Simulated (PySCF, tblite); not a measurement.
# C₅H₇F₃Ge: geometry, infrared bands and NMR shifts

Aim: predict the infrared bands and NMR shifts of C₅H₇F₃Ge (`C#[C][Ge@H]([CH2]C)[C](F)(F)F`).

The runs use tblite 0.8.0 and PySCF 2.14.0, with density-fitted response routines of our own; the level of theory stands in each step. All values are computed, except where a source is named. Atoms count from 0, in the outputs and in this text.

## Step 1: The molecule as given

16 atoms, charge 0, multiplicity 1; geometry from: force field or distance geometry start.

Bonds of the start (Å): C0–C1 1.20, C1–Ge2 1.91, Ge2–C3 1.91, C3–C4 1.49, Ge2–C5 1.95, C5–F6 1.39, C5–F7 1.40, C5–F8 1.37, C0–H9 1.08, Ge2–H10 1.57, C3–H11 1.14, C3–H12 1.13, C4–H13 1.13, C4–H14 1.10, C4–H15 1.12.

## Step 2: Relaxing the molecule with GFN2-xTB

Job settings and geometry (Å):

```
{"job": {"kind": "relax", "xc": "GFN2-xTB", "basis": "xTB"}, "charge": 0, "multiplicity": 1}
C     -1.659500     2.701400     0.127400
C     -1.256600     1.603000     0.412900
Ge    -0.612100    -0.130200     0.899300
C      1.293500    -0.182600     0.924700
C      1.966700    -0.071400    -0.397300
C     -1.449000    -1.420000    -0.294500
F     -2.619400    -0.824300    -0.763900
F     -1.855400    -2.484900     0.510100
F     -0.628900    -1.838700    -1.305000
H     -2.045300     3.671600    -0.134600
H     -1.106500    -0.480700     2.344600
H      1.703600    -1.098800     1.466400
H      1.636000     0.675500     1.572900
H      2.852800     0.618200    -0.254000
H      1.349200     0.338800    -1.208400
H      2.423400    -1.067800    -0.644400
```

The run is started by

```
> OMP_NUM_THREADS=1 python probes_run.py task.json out
```

The driver reads the jobs from task.json and runs them one after another.

The program printed:

```text
step      E/eV     max force
  0    -824.30214    2.543
  1    -824.62487    1.124
  2    -824.69415    3.731
  3    -824.77468    1.903
  4    -824.82567    0.733
  5    -824.84827    0.292
  6    -824.86242    0.406
  7    -824.87571    0.360
  8    -824.88748    0.242
  9    -824.89370    0.141
 10    -824.89686    0.122
 11    -824.89921    0.103
 12    -824.90141    0.147
 13    -824.90311    0.114
 14    -824.90427    0.116
 15    -824.90529    0.116
 16    -824.90662    0.127
 17    -824.90834    0.171
 18    -824.91021    0.147
 19    -824.91214    0.115
 20    -824.91452    0.146
 21    -824.91812    0.218
 22    -824.92337    0.343
 23    -824.92940    0.346
 24    -824.93574    0.191
 25    -824.94062    0.152
 26    -824.94486    0.201
 27    -824.94954    0.282
 28    -824.95394    0.261
 29    -824.95625    0.282
 30    -824.96086    0.146
 31    -824.96418    0.135
 32    -824.96848    0.213
 33    -824.97204    0.198
 34    -824.97474    0.142
 35    -824.97712    0.130
 36    -824.97926    0.120
 37    -824.98176    0.147
 38    -824.98432    0.149
 39    -824.98637    0.137
 40    -824.98763    0.093
 41    -824.98840    0.076
 42    -824.98907    0.064
 43    -824.98987    0.100
 44    -824.99091    0.113
 45    -824.99220    0.112
 46    -824.99373    0.138
 47    -824.99516    0.121
 48    -824.99613    0.066
 49    -824.99671    0.060
 50    -824.99724    0.060
 51    -824.99795    0.088
 52    -824.99870    0.085
 53    -824.99932    0.082
 54    -824.99982    0.090
 55    -825.00040    0.074
 56    -825.00119    0.104
 57    -825.00202    0.089
 58    -825.00273    0.061
 59    -825.00339    0.077
 60    -825.00431    0.085
 61    -825.00562    0.113
 62    -825.00685    0.113
 63    -825.00754    0.091
 64    -825.00815    0.080
 65    -825.00861    0.069
 66    -825.00949    0.086
 67    -825.01019    0.063
 68    -825.01072    0.046
 69    -825.01095    0.045
 70    -825.01114    0.042
 71    -825.01146    0.051
 72    -825.01199    0.049
 73    -825.01264    0.051
 74    -825.01326    0.050
 75    -825.01378    0.061
 76    -825.01426    0.052
 77    -825.01480    0.062
 78    -825.01555    0.067
 79    -825.01647    0.073
 80    -825.01746    0.076
 81    -825.01854    0.069
 82    -825.01923    0.068
 83    -825.01930    0.065
 84    -825.02002    0.056
 85    -825.02055    0.057
 86    -825.02147    0.051
 87    -825.02185    0.050
 88    -825.02246    0.059
 89    -825.02285    0.060
 90    -825.02363    0.068
 91    -825.02426    0.057
 92    -825.02463    0.043
 93    -825.02483    0.040
 94    -825.02508    0.036
 95    -825.02545    0.051
 96    -825.02590    0.060
 97    -825.02625    0.042
 98    -825.02642    0.044
 99    -825.02657    0.027
100    -825.02669    0.024
101    -825.02691    0.030
102    -825.02725    0.038
103    -825.02762    0.042
104    -825.02787    0.033
105    -825.02797    0.022
106    -825.02804    0.021
107    -825.02813    0.075
108    -825.02827    0.043
109    -825.02849    0.041
110    -825.02906    0.051
111    -825.02930    0.048
112    -825.02975    0.050
113    -825.03013    0.044
114    -825.03044    0.042
115    -825.03069    0.034
116    -825.03086    0.036
117    -825.03109    0.031
118    -825.03136    0.035
119    -825.03174    0.038
120    -825.03198    0.026
121    -825.03209    0.022
122    -825.03214    0.017
123    -825.03218    0.017
124    -825.03223    0.016
125    -825.03226    0.012
126    -825.03228    0.013
127    -825.03231    0.015
128    -825.03235    0.015
129    -825.03239    0.019
130    -825.03243    0.020
131    -825.03246    0.014
132    -825.03248    0.012
133    -825.03250    0.012
134    -825.03252    0.014
135    -825.03254    0.015
136    -825.03256    0.015
137    -825.03259    0.013
138    -825.03262    0.012
139    -825.03264    0.014
140    -825.03267    0.013
141    -825.03270    0.013
142    -825.03274    0.018
143    -825.03279    0.016
144    -825.03282    0.016
145    -825.03285    0.013
146    -825.03287    0.010
147    -825.03289    0.010
148    -825.03290    0.010
149    -825.03292    0.013
150    -825.03293    0.012
151    -825.03294    0.011
152    -825.03295    0.012
153    -825.03298    0.014
154    -825.03300    0.018
155    -825.03303    0.017
156    -825.03306    0.011
157    -825.03308    0.012
158    -825.03310    0.013
159    -825.03313    0.017
160    -825.03319    0.027
161    -825.03326    0.030
162    -825.03332    0.025
163    -825.03335    0.014
164    -825.03337    0.007
```

The steps of the relaxation: (not every step is listed)

```tsv
step	energy from step 0 (eV)	largest force (eV/Å)
0	0.0000	2.5430
1	-0.3227	1.1238
2	-0.3920	3.7307
3	-0.4725	1.9027
4	-0.5235	0.7333
5	-0.5461	0.2921
6	-0.5603	0.4056
7	-0.5736	0.3596
8	-0.5853	0.2416
23	-0.6273	0.3464
38	-0.6822	0.1494
53	-0.6972	0.0821
68	-0.7086	0.0464
83	-0.7172	0.0650
98	-0.7243	0.0441
113	-0.7280	0.0443
128	-0.7302	0.0147
143	-0.7306	0.0164
158	-0.7310	0.0132
159	-0.7310	0.0175
160	-0.7310	0.0272
161	-0.7311	0.0302
162	-0.7312	0.0247
163	-0.7312	0.0141
164	-0.7312	0.0071
```

Distances of close pairs at the start and the end, largest changes first:

```tsv
bond	before (Å)	after (Å)	change (Å)
Ge2–C3	1.906	1.988	+0.082
Ge2–C5	1.947	2.017	+0.071
Ge2–H10	1.567	1.510	-0.057
C5–F6	1.395	1.344	-0.050
C3–H11	1.141	1.092	-0.049
C5–F7	1.395	1.349	-0.046
C4–H13	1.132	1.088	-0.044
C3–H12	1.129	1.091	-0.038
```

The next job starts from the end point, and lists it.

## Step 3: Vibrational analysis with GFN2-xTB

Job settings and geometry (Å):

```
{"job": {"kind": "ir", "xc": "GFN2-xTB", "basis": "xTB"}, "charge": 0, "multiplicity": 1}
C     -1.560472     2.631977    -0.195443
C     -1.220838     1.590577     0.302063
Ge    -0.635475    -0.055105     1.048126
C      1.342360    -0.255836     1.039018
C      1.946846     0.098720    -0.315085
C     -1.434808    -1.461064    -0.157898
F     -2.778788    -1.429606    -0.171702
F     -1.088428    -2.703373     0.237493
F     -1.036857    -1.350116    -1.438722
H     -1.870129     3.542689    -0.624669
H     -1.314948    -0.264243     2.380119
H      1.583355    -1.287300     1.303761
H      1.762438     0.384838     1.815457
H      3.028974    -0.013825    -0.289469
H      1.713334     1.129428    -0.578928
H      1.555838    -0.548816    -1.098047
```

The program printed:

```text
mode    cm-1     km/mol
  1      17.7      0.07
  2      47.4      0.10
  3      62.6      1.51
  4      80.6      1.08
  5      94.6      0.75
  6     176.0      0.20
  7     192.6      1.10
  8     215.6      1.99
  9     244.0      1.13
 10     269.9      6.56
 11     301.2     57.22
 12     310.4     29.71
 13     453.0      7.45
 14     460.0      2.41
 15     502.7     23.08
 16     546.3     11.89
 17     628.8     91.17
 18     637.9      6.34
 19     638.7    119.64
 20     678.9     41.57
 21     687.5     73.66
 22     722.7     87.99
 23     966.3     17.51
 24    1004.3     21.54
 25    1016.7    209.85
 26    1027.7    200.61
 27    1063.0      3.77
 28    1103.9    132.73
 29    1221.7      3.83
 30    1244.9      7.37
 31    1416.5      3.60
 32    1448.3      0.24
 33    1491.7      4.67
 34    1497.4      4.78
 35    1941.6    371.70
 36    2181.5     22.95
 37    2955.3     21.16
 38    2970.8     21.05
 39    3015.3     26.96
 40    3023.0     32.44
 41    3029.0     23.72
 42    3344.9      2.95
```

Which atoms move in the most intense modes:

```tsv
cm⁻¹	km/mol	atoms
629	91.2	H10 82 %
639	119.6	H10 67 %
688	73.7	H9 71 %, H10 14 %, C0 13 %
723	88.0	H12 29 %, H11 29 %, C3 17 %
1017	209.8	C5 68 %, F7 20 %
1028	200.6	C5 68 %, F6 14 %, F8 13 %
1104	132.7	C5 68 %, F6 12 %, F8 11 %
1942	371.7	H10 99 %
```

## Step 4: Nuclear shieldings: PBE0/pcSseg-1

The job, as its differences from that of step 3:

```diff
@@ -1,2 +1,2 @@
-{"job": {"kind": "ir", "xc": "GFN2-xTB", "basis": "xTB"}, "charge": 0, "multiplicity": 1}
+{"job": {"kind": "nmr", "xc": "PBE0", "basis": "pcSseg-1"}, "charge": 0, "multiplicity": 1}
 C     -1.560472     2.631977    -0.195443
```

Level: GIAO PBE0/pcSseg-1 NMR shielding, non-relativistic, gas phase.

The program printed:

```text
coarse grid: 66520 points
cycle   1  E = -2569.9711801846  dE =  4.135e-01  |g| = 1.258e+00  |ddm| = 3.828e+00
cycle   2  E = -2569.7798762428  dE =  1.913e-01  |g| = 1.650e+00  |ddm| = 1.679e+00
cycle   3  E = -2570.1690674229  dE = -3.892e-01  |g| = 1.604e-01  |ddm| = 1.032e+00
cycle   4  E = -2570.1719695373  dE = -2.902e-03  |g| = 8.793e-02  |ddm| = 1.382e-01
cycle   5  E = -2570.1731056751  dE = -1.136e-03  |g| = 3.537e-02  |ddm| = 6.711e-02
cycle   6  E = -2570.1733993177  dE = -2.936e-04  |g| = 6.457e-03  |ddm| = 2.519e-02
cycle   7  E = -2570.1734080956  dE = -8.778e-06  |g| = 8.518e-04  |ddm| = 5.869e-03
final grid: 141496 points
cycle   8  E = -2570.1734057464  dE =  5.184e-09  |g| = 9.751e-04  |ddm| = 2.072e-03
cycle   9  E = -2570.1734053581  dE =  3.882e-07  |g| = 1.630e-03  |ddm| = 2.015e-03
cycle  10  E = -2570.1734059378  dE = -5.797e-07  |g| = 3.227e-04  |ddm| = 1.219e-03
cycle  11  E = -2570.1734059630  dE = -2.522e-08  |g| = 5.234e-05  |ddm| = 2.405e-04
cycle  12  E = -2570.1734059636  dE = -5.984e-10  |g| = 7.157e-06  |ddm| = 4.311e-05
converged SCF energy = -2570.1734059636

GIAO shielding tensors (ppm)
atom      isotropic    diamagn.    paramagn.     s11        s22        s33       span
  0 C       80.521     260.241    -179.720     -8.487     -5.530    255.581    264.069
  1 C      103.741     268.801    -165.060      7.132     12.540    291.553    284.421
  2 Ge    1458.115    2752.765   -1294.650   1376.209   1442.627   1555.510    179.302
  3 C      174.691     250.220     -75.529    168.285    172.767    183.019     14.734
  4 C      176.240     247.756     -71.516    169.653    171.836    187.232     17.580
  5 C       46.620     247.918    -201.298     40.246     43.327     56.289     16.042
  6 F      235.308     472.161    -236.853    140.848    237.377    327.699    186.851
  7 F      241.781     474.116    -232.335    143.124    249.672    332.547    189.424
  8 F      238.319     476.723    -238.405    142.633    242.003    330.319    187.686
  9 H       29.741      33.398      -3.658     24.201     24.363     40.658     16.457
 10 H       26.937      26.405       0.532     20.803     21.261     38.748     17.944
 11 H       30.300      29.987       0.313     25.679     28.182     37.038     11.359
 12 H       30.447      29.458       0.988     25.161     28.246     37.933     12.771
 13 H       30.269      28.275       1.994     24.915     27.130     38.761     13.845
 14 H       30.203      31.060      -0.856     24.913     29.883     35.814     10.900
 15 H       30.258      31.204      -0.946     24.568     30.499     35.706     11.138
```

It took 70 s on 1 thread of Arm Neoverse N1, shared host; peak memory 1 GiB.

The references, computed at this level on geometries of the same kind, shield at (ppm): 1H TMS 31.72, 13C TMS 186.9, 19F CFCl3 170.9, 73Ge GeMe4 1331. Their shielding less the atom's gives the shift. The references are single molecules in the gas phase, so shifts against H2O, NH3, PH3, H3PO4 or CFCl3 are not on the usual liquid scales and can be off by tens of ppm. Atoms listed in one row are averaged.

```tsv
atoms	environment	σ (ppm)	δ (ppm)
C5	CF3 carbon	46.6	140.3
C0	terminal alkyne carbon	80.5	106.4
C1	alkyne carbon	103.7	83.2
C3	sp3 CH2 bonded to Ge	174.7	12.2
C4	methyl carbon	176.2	10.7
H10	hydrogen on a germanium bonded to 3 C	26.94	4.78
H9	hydrogen on a terminal alkyne carbon	29.74	1.98
H13, H14, H15	hydrogen on a methyl carbon	30.24	1.47
H11	hydrogen on an sp3 CH2 bonded to Ge	30.30	1.42
H12	hydrogen on an sp3 CH2 bonded to Ge	30.45	1.27
Ge2	germanium bonded to 3 C, H	1458	-127
F6, F7, F8	fluorine of a CF3 group	238.5	-67.5
```

The run also stored atomic charges by several schemes (e):

```tsv
atoms	Mulliken	IAO	Hirshfeld	ESP fit
C0	-0.29	-0.18	-0.08	-0.39
C1	-0.17	-0.30	-0.16	-0.04
Ge2	0.74	0.77	0.38	0.16
C3	-0.52	-0.48	-0.13	0.05
C4	-0.28	-0.41	-0.12	-0.20
C5	0.54	0.58	0.17	0.40
F6, F7, F8	-0.27	-0.28	-0.10	-0.17
```

Mayer bond orders: C0–C1 2.69, C1–Ge2 0.79, Ge2–C3 0.99, C3–C4 1.03, Ge2–C5 0.78, C5–F6 0.96, C5–F7 0.95, C5–F8 0.95.

## Step 5: Outcome

```
                                                                 quantity                               value
                                strongest single infrared mode (GFN2-xTB)               1942 cm⁻¹, 372 km/mol
                                             zero-point energy (GFN2-xTB)                       64.2 kcal/mol
                                   13C shifts against TMS (PBE0/pcSseg-1)  140.3, 106.4, 83.2, 12.2, 10.7 ppm
   1H shifts against TMS (PBE0/pcSseg-1, means over atoms taken as alike)    4.78, 1.98, 1.47, 1.42, 1.27 ppm
                                73Ge shifts against GeMe4 (PBE0/pcSseg-1)                            -127 ppm
19F shifts against CFCl3 (PBE0/pcSseg-1, means over atoms taken as alike)                           -67.5 ppm
```

**Reading.** The optimisation took 164 steps and gained 0.731 eV; among the close pairs (by a distance rule), Ge2–C3 changed most, from 1.906 to 1.988 Å. No mode is imaginary among the 42: a minimum at this level. The strongest single mode, at 1942 cm⁻¹, moves mainly H10. GFN2-xTB is a fitted tight-binding method: band positions and strengths are rough. Its intensities can rank the bands wrongly. At PBE0/pcSseg-1: Shielding is most anisotropic at C1 (span 284 ppm, paramagnetic term -165 ppm). Spin-orbit coupling is left out, which matters for shieldings and couplings at and beside the heavy atoms.
